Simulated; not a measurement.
**AlGa2: properties of a relaxed candidate**

Aim: for this structure of AlGa2, see whether it has a gap, which orbitals make up the states near it and how charge is shared, tighten the relaxation and test it by its phonons.

Method: DFT PBE, scalar-relativistic, plane waves, PAW.

1 further run of the same task is left out (set aside as unsound or not needed).

## Step 1: The starting structure

The structure is cubic, space group Fm-3m (No. 225). The conventional cell has a = 6.237 Å, b = 6.237 Å, c = 6.237 Å, α = 90.00°, β = 90.00°, γ = 90.00°. Al (site symmetry m-3m) has 8 Ga at 2.70 Å as nearest neighbours. Ga (site symmetry -43m) is surrounded by 4 Al at 2.70 Å.

As a file:

```cif
data_structure
_symmetry_space_group_name_H-M 'P 1'
_symmetry_Int_Tables_number 1
_cell_length_a 4.4103
_cell_length_b 4.4103
_cell_length_c 4.4103
_cell_angle_alpha 60.000
_cell_angle_beta 60.000
_cell_angle_gamma 60.000
_cell_volume 60.66
loop_
_atom_site_label
_atom_site_type_symbol
_atom_site_fract_x
_atom_site_fract_y
_atom_site_fract_z
_atom_site_occupancy
Al1 Al 0.00000 0.00000 0.00000 1
Ga1 Ga 0.25000 0.25000 0.25000 1
Ga2 Ga 0.75000 0.75000 0.75000 1
```

The cell was relaxed beforehand at this level, from a database cell with other species swapped in; it needn't be the stable form of this composition. At a tolerance of 0.05 Å it has space group Fm-3m (No. 225); it has 20.22 Å³/atom, an uncorrected energy of +0.05 eV/atom over the elements.

## Step 2: Bands, states and charges

Contents of input.yaml:

```yaml
crystal:
  lattice:
    - [0.0, 3.1185466685, 3.1185466685]
    - [3.1185466685, 0.0, 3.1185466685]
    - [3.1185466685, 3.1185466685, 0.0]
  atoms:
    - { symbol: Al, position: [0.0, 0.0, 0.0] }
    - { symbol: Ga, position: [0.25, 0.25, 0.25] }
    - { symbol: Ga, position: [0.75, 0.75, 0.75] }
basis:
  ecutwfc: 420
kpoints:
  mp_grid: { grid: [14, 14, 14] }
  band_path:
    path:
      - [[0.0, 0.0, 0.0], [0.5, 0.0, 0.5], [0.625, 0.25, 0.625]]
      - [[0.375, 0.375, 0.75], [0.0, 0.0, 0.0], [0.5, 0.5, 0.5], [0.5, 0.25, 0.75], [0.5, 0.0, 0.5]]
    npoints: 14
hamiltonian:
  xc: pbe
scf:
  occupations: { method: gaussian, width: 0.1 }
  n_extra_bands: 7
output:
  forces: true
  stress: true
  eigenvalues: true
  populations: true
  dos: { projected: true, de: 0.02, nscf_kmesh: { grid: [17, 17, 17] } }
  bader: true
  write_density: true
  write_potential: true
  elf: true
  volumetric_format: npy
```

Run with:

```sh
dft run input.yaml --threads 1 --pin off --max-ram 2560MiB --backend cpu --events-out ev --progress --plain --runs-dir out
```

Output:

```text
Warning: RAYON_NUM_THREADS=1 ignored (pool sized by the plan → 1); use --threads N
scf.n_extra_bands = 7 over 15 filled bands (N_el = 29.0): the run solves 22 bands
Engine: dft, x86_64-unknown-linux-gnu
Pseudopotentials: kind: paw
Pseudopotential: Al, paw, valence charge 3, recommended cutoff 420 eV (normal), Al.paw
Pseudopotential: Ga, paw, valence charge 13, recommended cutoff 420 eV (normal), Ga.paw
Functional definition: PBE
  parameter kappa = 0.804
  parameter beta = 0.06672455060314922
  exchange = pbe_x(kappa = kappa, mu = beta*pi^2/3)
  correlation = pbe_c(beta = beta)
Crystal: 3 atoms, lattice volume = 60.658 Å³
Basis set: ecut = 420 eV, 1243 PW (Γ), exchange–correlation on 60×60×60 points (8 copies of the dense FFT grid, shifted against one another)
Bands: 22, of which v1, the nominal top of the filled ones, is band 15 counted from 1 (14 counted from 0)
Symmetry: 48 space group operations
Space group: Fm-3m (ITA 225), of the structure as read, at distance tolerance 3.9e-5 Å
k-points: 104 of 2744
Non-local potential: Al, projectors of the file, l = 0: 2, l = 1: 2, l = 2: 1
Non-local potential: Ga, projectors of the file, l = 0: 2, l = 1: 2, l = 2: 3, l = 3: 1
PAW form: soft (Blöchl's): semilocal exchange-correlation on the pseudo side does not see the compensation charge
PAW one-centre angular grid: Al, 110 points (default); XC on 64 Gauss nodes
PAW one-centre angular grid: Ga, 590 points (default); XC on 64 Gauss nodes
Initial density: superposition of atomic densities (neutral atoms: chi_scale 0, normalization atom), corrected by the library's trained network
Initial wavefunctions: pseudopotential atomic-orbital guess
Functional: x = pbe(κ = 0.804, μ = 0.2195149727645171), c = pbe(β = 0.06672455060314922)
SCF iter   1: F=—  HF=-8103.393286 eV  |F-HF|=—  |Δ(HF+E_count)|=         —  Δρ=1.17e-3  dr2=6.96e-4  ethr=1.77e-3  ⟨swp⟩=5.7  Hψ=10896  notcnv=0  defer=4
preconditioner: auto → Kerker (q_TF=auto, 2.413 Å⁻¹)  [metal: Δε(μ)=0.065 eV  Ē_g=16.763 eV  σ=0.100 eV  W_gap=0.35  n_scr=14 (ndim 8)  ℏωp=25.7 eV  f_vac=0.020  D(μ)=0.81/eV (n_scr^D=0)]
SCF iter   2: F=—  HF=-8103.392895 eV  |F-HF|=—  |Δ(HF+E_count)|=   3.91e-4  Δρ=7.61e-4  dr2=3.36e-4  ethr=2.40e-6  ⟨swp⟩=2.0  Hψ=4484  notcnv=0  defer=5
SCF iter   3: F=—  HF=-8103.392868 eV  |F-HF|=—  |Δ(HF+E_count)|=   2.67e-5  Δρ=4.69e-4  dr2=2.05e-4  ethr=1.16e-6  ⟨swp⟩=2.0  Hψ=3096  notcnv=0  defer=5
SCF iter   4: F=—  HF=-8103.393085 eV  |F-HF|=—  |Δ(HF+E_count)|=   2.17e-4  Δρ=2.76e-4  dr2=6.97e-5  ethr=7.08e-7  ⟨swp⟩=2.0  Hψ=3547  notcnv=0  defer=5
SCF iter   5: F=—  HF=-8103.393169 eV  |F-HF|=—  |Δ(HF+E_count)|=   8.39e-5  Δρ=1.85e-4  dr2=9.10e-6  ethr=2.40e-7  ⟨swp⟩=2.0  Hψ=2552  notcnv=0  defer=5
SCF iter   6: F=—  HF=-8103.393172 eV  |F-HF|=—  |Δ(HF+E_count)|=   3.30e-6  Δρ=3.63e-5  dr2=4.83e-7  ethr=3.14e-8  ⟨swp⟩=2.0  Hψ=3540  notcnv=0  defer=5
SCF iter   7: F=-8103.393172 eV  HF=-8103.393172 eV  |F-HF|=3.08e-8  |Δ(HF+E_count)|=   2.12e-7  Δρ=6.84e-6  dr2=2.43e-8  ethr=3.45e-10  ⟨swp⟩=9.9  Hψ=15735  notcnv=0
SCF 1 converged in 7 iterations: F = -8103.393172 eV  dr2 = 2.43e-8
NSCF: frozen V_eff on 86 k-points
NSCF: frozen V_eff on 165 k-points
SCF converged after 7 iterations
Free energy (F): -8103.393172 eV
Harris-Foulkes:  -8103.393172 eV  (|F-HF|=3.08e-8)
Internal energy: -8103.389099 eV  (E = F + TS)
E sigma→0 (E₀):  -8103.391135 eV
Entropy (-TS):   -0.004072 eV (-1.357 meV/atom)
Fermi energy:    7.682814 eV
--- Per-component energies (eV) ---
  E_band       = -111.520210
  E_kinetic    = 251.557677
  E_local      = -4116.080168  (includes V_loc(G=0)·N_el)
  E_nonlocal   = 854.726461
  E_hartree    = 1928.986044
  E_xc         = -177.823369
  E_vxc        = -144.406475  (∫ρ·V_xc dr)
  E_paw        = -4438.641402  (= ΣΔE_a)
  E_vpaw       = -815.280018  (= ΣTr[D̂ρ^β])
  E_aug_tail   = -0.000220  (compensation charges beyond the density's cutoff)
  E_ewald      = -2406.114122
  E_smearing   = -0.004072  (= −TS)
  E_closure    = -0.000000  (closes the sum)
  Σ components = -8103.393172   (vs F -8103.393172, Δ=0.00e0)
--- Forces (eV/Å), atoms counted from 1 ---
  atom   1  Al    -0.00000000     0.00000000     0.00000000
  atom   2  Ga     0.00000000     0.00000000     0.00000000
  atom   3  Ga     0.00000000    -0.00000000     0.00000000
  max |Σ_I F_I| component: 2.31e-18 eV/Å
--- Stress (GPa, compression-positive) ---
        0.010899      -0.000000      -0.000000
       -0.000000       0.010899      -0.000000
       -0.000000      -0.000000       0.010899
  P = ⅓ Tr σ = 0.0109 GPa (0.109 kbar)
--- Band table (eV; the first three rows and the last of 104) ---
  k-point 0: bands = ["-7.2072", "-7.2072", "-7.1704", "-7.1704", "-7.1704", "-7.0303", "-7.0303", "-7.0303", "-6.9480", "-6.9480", "-2.7886", "6.9060", "7.9114", "7.9114", "7.9114", "9.1830", "9.1830", "9.1830", "11.1311", "13.4876", "13.4876", "13.4876"]
  k-point 1: bands = ["-7.2042", "-7.2042", "-7.1692", "-7.1683", "-7.1683", "-7.0317", "-7.0316", "-7.0316", "-6.9514", "-6.9514", "-2.7310", "6.2827", "7.8132", "7.8132", "7.9823", "9.2918", "9.2918", "9.4012", "11.5805", "13.0461", "13.0461", "13.3530"]
  k-point 2: bands = ["-7.1954", "-7.1954", "-7.1654", "-7.1619", "-7.1619", "-7.0362", "-7.0357", "-7.0357", "-6.9614", "-6.9614", "-2.5586", "5.1884", "7.6137", "7.6137", "7.8139", "9.4664", "9.4664", "9.8768", "12.5539", "12.6282", "12.6282", "13.2604"]
  k-point 103: bands = ["-7.1631", "-7.1565", "-7.1430", "-7.1259", "-7.0861", "-7.0842", "-7.0597", "-7.0449", "-7.0318", "-7.0048", "1.1226", "1.6426", "1.8830", "4.0839", "8.3096", "9.8799", "10.9934", "12.4442", "14.4828", "16.1202", "17.1990", "17.2444"]
--- Löwdin populations: 3 sites ---
  site symbol       q [e]
     0     Al      2.8085
     1     Ga     13.0588
     2     Ga     13.0588
  spilling = 0.002550 (of n_electrons = 29.000000)
--- Bader charges: 3 sites ---
  site symbol  charge [e]  shift [e]
     0     Al      0.7766     0.0158
     1     Ga     -0.3883     0.0079
     2     Ga     -0.3883     0.0079
  estimated error of the sums over rays = 2.1e-4 e
```

Wall time 35 s (1 thread of AMD EPYC 7R43 (Zen 3), shared host); peak memory 0.47 GiB.

By site:

```csv
atom,Löwdin electrons,Bader charge (e),Bader volume (Å³)
Al1,2.81,+0.78,14.0
Ga2,13.06,-0.39,23.3
Ga3,13.06,-0.39,23.3
```

bands.tsv at the labelled points (eV, zero at the Fermi level; the bands nearest the Fermi level):

```tsv
point	band 12	band 13	band 14	band 15	band 16	band 17	band 18	band 19
Γ	-0.78	0.23	0.23	0.23	1.50	1.50	1.50	3.45
X	-6.05	-4.08	-2.73	-2.73	0.78	6.44	6.44	8.81
U	-6.51	-5.26	-2.25	-1.46	2.94	4.38	4.59	6.82
K	-6.51	-5.26	-2.25	-1.46	2.94	4.38	4.59	6.82
Γ	-0.78	0.23	0.23	0.23	1.50	1.50	1.50	3.45
L	-7.23	-0.66	-0.52	-0.52	1.05	1.05	2.48	8.20
W	-6.32	-5.78	-3.64	1.40	1.40	3.94	4.09	6.83
X	-6.05	-4.08	-2.73	-2.73	0.78	6.44	6.44	8.81
```

Counts of states by energy window (eV from the Fermi level), total and by projection:

```csv
from,to,total,Al 3s,Al 3p,Ga 4s,Ga 4p
-8,-7,0.74,0.09,0.15,0.29,0.20
-7,-6,0.85,0.04,0.23,0.37,0.20
-6,-5,0.86,0.09,0.16,0.32,0.29
-5,-4,0.91,0.11,0.16,0.33,0.31
-4,-3,0.81,0.09,0.17,0.19,0.35
-3,-2,1.27,0.07,0.35,0.15,0.68
-2,-1,1.21,0.05,0.33,0.17,0.64
-1,0,1.15,0.04,0.26,0.20,0.62
0,1,1.08,0.06,0.18,0.24,0.56
1,2,1.45,0.14,0.23,0.20,0.81
2,3,1.36,0.18,0.22,0.15,0.71
3,4,1.57,0.17,0.27,0.17,0.81
4,5,1.60,0.14,0.27,0.13,0.84
```

The solved bands begin to run out at 5.6 eV, so nothing above is shown.

Below -8 eV lie 21 or so more states.

The maps below are laid out on this run's own conventional cell (a, b, c = 6.237, 6.237, 6.237 Å).

Density in a lattice plane of the grid's cell (edges 6.24 and 6.24 Å, at 0.250 of the third edge), which holds Ga.

Ten even steps from '0' (0.09 e/Å³) to '9' (44.75 e/Å³):
```
000000000000000000000000
000000000000000000000000
000000000000000000000000
000002420000000002420000
000015951000000015951000
000002420000000002420000
000000000000000000000000
000000000000000000000000
000000000000000000000000
000000000000000000000000
000000000000000000000000
000000000000000000000000
000000000000000000000000
000002420000000002420000
000015951000000015951000
000002420000000002420000
000000000000000000000000
000000000000000000000000
000000000000000000000000
000000000000000000000000
```
Columns run along the first of these edges and rows up along the second, over one cell in 24 and 20 even steps from the bottom left corner. Atoms in the plane (fractional): Ga at (0.25, 0.25), Ga at (0.75, 0.75), Ga at (0.25, 0.75), Ga at (0.75, 0.25).

ELF in the same plane.

Ten even steps from '0' (0.06) to '9' (0.40):
```
778998889987778998889987
889976667998889976667998
898764346789898764346789
897630003679897630003679
887611901678887610911678
897630003679897630003679
898764346789898764346789
889976667998889976667998
778998889987778998889987
667888888876677888888877
778998889987778998889987
889976667998889976667998
898764346789898764346789
897630003679897630003679
887610911678887611901678
897630003679897630003679
898764346789898764346789
889976667998889976667998
778998889987778998889987
677888888877667888888876
```
Columns run along the first of these edges and rows up along the second, over one cell in 24 and 20 even steps from the bottom left corner. Atoms in the plane (fractional): Ga at (0.25, 0.25), Ga at (0.75, 0.75), Ga at (0.25, 0.75), Ga at (0.75, 0.25).

Both are smooth fields of the valence electrons: close to the nuclei they are not physical.

Outside the cores ELF peaks at 0.71 on the Al–Ga line, 1.0 Å from Al.

(Part 1 of 3 ends here.)
